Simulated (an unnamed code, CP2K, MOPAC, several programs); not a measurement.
Energy against volume for an ordered 4-atom cell of CdHgO2 on the zincblende lattice (R3m), at fixed shape and fractional coordinates, computed by several methods (PBE and r2SCAN, where shown, with plane waves in the unnamed code); the cell shown is that of r2SCAN. With free coordinates or axes held, a curve is too stiff, and on another method's shape its minimum isn't the method's own volume. Space group R3m (No. 160), trigonal; a = 3.628 Å, c = 17.900 Å in the conventional setting, 17.00 Å³ an atom. Cd has 4 O at 2.19–2.20 Å; Hg has 4 O at 2.25–2.26 Å; O has 3 Cd at 2.20 Å and 1 Hg at 2.25 Å; O has 1 Cd at 2.19 Å and 3 Hg at 2.26 Å. No spin polarisation and no zero-point or thermal motion; the cell was built from a prototype and may be hypothetical. Energies count from each curve's lowest point; fits are third-order Birch-Murnaghan.

```cif
data_structure
_symmetry_space_group_name_H-M 'R3m:H'
_symmetry_Int_Tables_number 160
_cell_length_a 3.6279
_cell_length_b 3.6279
_cell_length_c 17.9004
_cell_angle_alpha 90.000
_cell_angle_beta 90.000
_cell_angle_gamma 120.000
_cell_volume 204.04
loop_
_atom_site_label
_atom_site_type_symbol
_atom_site_symmetry_multiplicity
_atom_site_Wyckoff_symbol
_atom_site_fract_x
_atom_site_fract_y
_atom_site_fract_z
_atom_site_occupancy
Cd1 Cd 3 a 0.66667 0.33333 0.33242 1
Hg1 Hg 3 a 0.33333 0.66667 0.16873 1
O1 O 3 a 0.33333 0.66667 0.29436 1
O2 O 3 a 0.00000 0.00000 0.12115 1
```

PM7 (MOPAC), on the shape of the cell shown, as a cluster of 108 atoms at the zone centre:
```tsv
V (Å³/atom)	E (meV/atom)
14.963	71.20
15.983	0.00
17.003	22.43
18.023	110.07
19.043	240.25
```
V₀ = 16.19 Å³ an atom and B₀ = 215 GPa.

Task: PBE, on the shape of its own relaxed cell, gives
```tsv
V (Å³/atom)	E (meV/atom)
16.636	19.34
17.167	4.52
17.697	0.00
18.228	3.97
18.759	15.21
```
What equilibrium volume and bulk modulus follow?

Result: V₀ = 17.70 Å³ an atom and B₀ = 86 GPa.

PBE/SZV (CP2K), on the shape of the cell shown:
```
V (Å³/atom)  E (meV/atom)
     14.963        281.88
     15.983        126.40
     17.003         39.55
     18.023          1.98
     19.043          0.00
```
V₀ = 18.59 Å³ an atom and B₀ = 85 GPa. The lowest point lies at an end of the range, so the fit is barely bracketed.

Task: PBE/DZVP (CP2K), on the shape of the cell shown, gives

| V (Å³/atom) | E (meV/atom) |
| --- | --- |
| 14.963 | 192.09 |
| 15.983 | 74.07 |
| 17.003 | 15.75 |
| 18.023 | 0.00 |
| 19.043 | 14.75 |

What equilibrium volume and bulk modulus follow?

Result: V₀ = 17.98 Å³ an atom and B₀ = 85 GPa.

light PBE (260 eV and a coarse mesh), on the shape of the cell shown:
```
V (Å³/atom)  E (meV/atom)
     15.643         68.18
     16.323         19.50
     17.003         21.01
     17.683          0.00
     18.363         28.55
     19.043         35.30
```
The points scatter about the fit by more than 0.3 meV an atom, since at so low a cutoff the number of plane waves jumps with the volume, so no fit is quoted.

Wall-clock times, where recorded: PBE single point in the unnamed code (11 runs, 4 atoms), 0.72 to 2.7 s each on 2 threads. They ran on Arm Neoverse V2. The hosts were shared with other jobs. The unnamed code was a development build.
